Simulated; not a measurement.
**Cl₂H₂OSi₂ + H₂: a complex and its separated parts**

The complex below is one end of an elementary step. How strongly is it bound against its free parts?

Computed with an electronic-structure code, Gaussian basis. Level: PBE0-D4/def2-TZVP structures, single points in def2-TZVPP, no counterpoise correction.

Levels: SPW92, PBE-D4, BLYP-D4, r2SCAN-D4, B97M-V, PBE0-D4, B3LYP-D4, r2SCAN0-D4, BHLYP-D4, CAM-B3LYP-D4, wB97X-V, wB97M-V, B2PLYP, PBE-QIDH, RPA on PBE, Hartree-Fock, MP2, CCSD, CCSD(T).

Cores are frozen in the correlated methods. B3LYP uses VWN-RPA correlation. B2PLYP carries no dispersion term here.

56 further runs of the same task are left out: 56 set aside as unsound or not needed. Runs told in other sessions of the task aren't counted.

## 1. Where the work starts

The complex: 9 atoms, charge 0, spin multiplicity 1.

Atoms are counted from 1 here; the program's logs count them from 0.

Bond lengths: Si1–Si2 2.349 Å, Si1–O3 1.515 Å, Si1–Cl5 2.027 Å, Si2–Cl6 2.046 Å, Si2–H7 1.479 Å, Si2–H9 1.479 Å, H4–H8 0.750 Å. Angles: Si2–Si1–O3 122.5°, Si2–Si1–Cl5 112.8°, O3–Si1–Cl5 124.7°, Si1–Si2–Cl6 109.8°, Si1–Si2–H7 108.1°, Si1–Si2–H9 108.1°, Cl6–Si2–H7 109.7°, Cl6–Si2–H9 109.7°, H7–Si2–H9 111.5°.

Coordinates:

```xyz
9
Cl2H4OSi2
Si   -0.7326   -0.9624   -0.8589
Si   -0.3267    0.4158    0.9993
O     0.2462   -1.0890   -2.0083
H     2.0672    0.5210   -1.1599
Cl   -2.5064   -1.9365   -0.7405
Cl   -1.8927    0.2884    2.3100
H    -0.1916    1.8080    0.5177
H     2.4239    1.0086   -0.7159
H     0.9125   -0.0536    1.6567
```

Its parts: Cl₂H₂OSi₂ holds atoms 1, 2, 3, 5, 6, 7, 9; H₂ holds atoms 4, 8. Each part counts its atoms afresh in its own runs.

## 2. Relaxing Cl₂H₂OSi₂ alone

relax-a/in.yaml reads:

```yaml
crystal:
  periodic: [false, false, false]
  atoms:
    - {symbol: Si, position_ang: [-0.732626, -0.962382, -0.858947]}
    - {symbol: Si, position_ang: [-0.326693, 0.415766, 0.999302]}
    - {symbol: O, position_ang: [0.246242, -1.089043, -2.008285]}
    - {symbol: Cl, position_ang: [-2.506369, -1.936481, -0.740461]}
    - {symbol: Cl, position_ang: [-1.892666, 0.288363, 2.309953]}
    - {symbol: H, position_ang: [-0.191585, 1.807963, 0.517683]}
    - {symbol: H, position_ang: [0.912534, -0.053621, 1.656660]}
basis:
  gaussian: {orbitals: def2-TZVP}
hamiltonian: {xc: pbe0, dispersion: d4}
relax: {f_tol: 0.005, max_steps: 200}
```

Started as:

```console
> dft run in.yaml --threads 8 --pin off --events-out ev --progress --plain --max-ram 19148MiB
```

Further steps of the session: Relaxing H₂ alone; SPW92/def2-TZVPP; PBE-D4/def2-TZVPP; BLYP-D4/def2-TZVPP; r2SCAN-D4/def2-TZVPP; B97M-V/def2-TZVPP; PBE0-D4/def2-TZVPP; B3LYP-D4/def2-TZVPP; r2SCAN0-D4/def2-TZVPP; BHLYP-D4/def2-TZVPP; CAM-B3LYP-D4/def2-TZVPP; wB97X-V/def2-TZVPP; wB97M-V/def2-TZVPP; B2PLYP/def2-TZVPP; PBE-QIDH/def2-TZVPP; RPA on PBE/def2-TZVPP; CCSD(T)/def2-TZVPP; Vibrations of Cl₂H₂OSi₂; Vibrations of H₂.

Q: Predict the outcome of this session. Wanted: complex less parts, CCSD(T)/def2-TZVPP; with zero-point energy; largest T1 diagnostic.

The runs gave:

```
                              quantity        value
complex less parts, CCSD(T)/def2-TZVPP  -5.4 kJ/mol
                with zero-point energy  +1.0 kJ/mol
                 largest T1 diagnostic        0.017
```

In words: At CCSD(T) the complex lies 5.4 kJ/mol below its parts. BLYP-D4 is the best functional here (+0.1 kJ/mol from CCSD(T)); SPW92 is the worst (-7.7 kJ/mol). Mean unsigned error by rung: LDA 7.7, GGA 1.1, meta-GGA 0.6, hybrid 1.3, range-separated hybrid 1.5, double hybrid 1.4 kJ/mol. The double hybrids carry no dispersion term here, unlike the levels marked D4 or V. PBE-D4 gives a relative energy 2.0 kJ/mol too low, an error of 37 % of the reference. No counterpoise was applied, and triple zeta lacks some correlation, so the CCSD(T) reference has a basis error of its own, and close matches with it are partly luck.

Run times: 122 of the runs behind this (inputs of 2 to 9 atoms) took 0.05 to 65 s of wall time each (median 1.3 s), on 8 threads of Intel Xeon 6975P-C. Among them: PBE-D4/def2-TZVPP (5 runs, 2 to 9 atoms), 0.05 to 0.95 s each; B3LYP-D4/def2-TZVPP (5 runs, 2 to 9 atoms), 0.1 to 1.3 s each; r2SCAN-D4/def2-TZVPP (5 runs, 2 to 9 atoms), 0.15 to 1.6 s each; wB97X-V/def2-TZVPP (5 runs, 2 to 9 atoms), 0.1 to 2.8 s each; B97M-V/def2-TZVPP (5 runs, 2 to 9 atoms), 0.1 to 3.2 s each; PBE0-D4/def2-TZVP (2 runs, 9 atoms), 50 to 65 s each. This isn't a like-for-like benchmark. The hosts were shared, so the times are rough. The program was a development build.
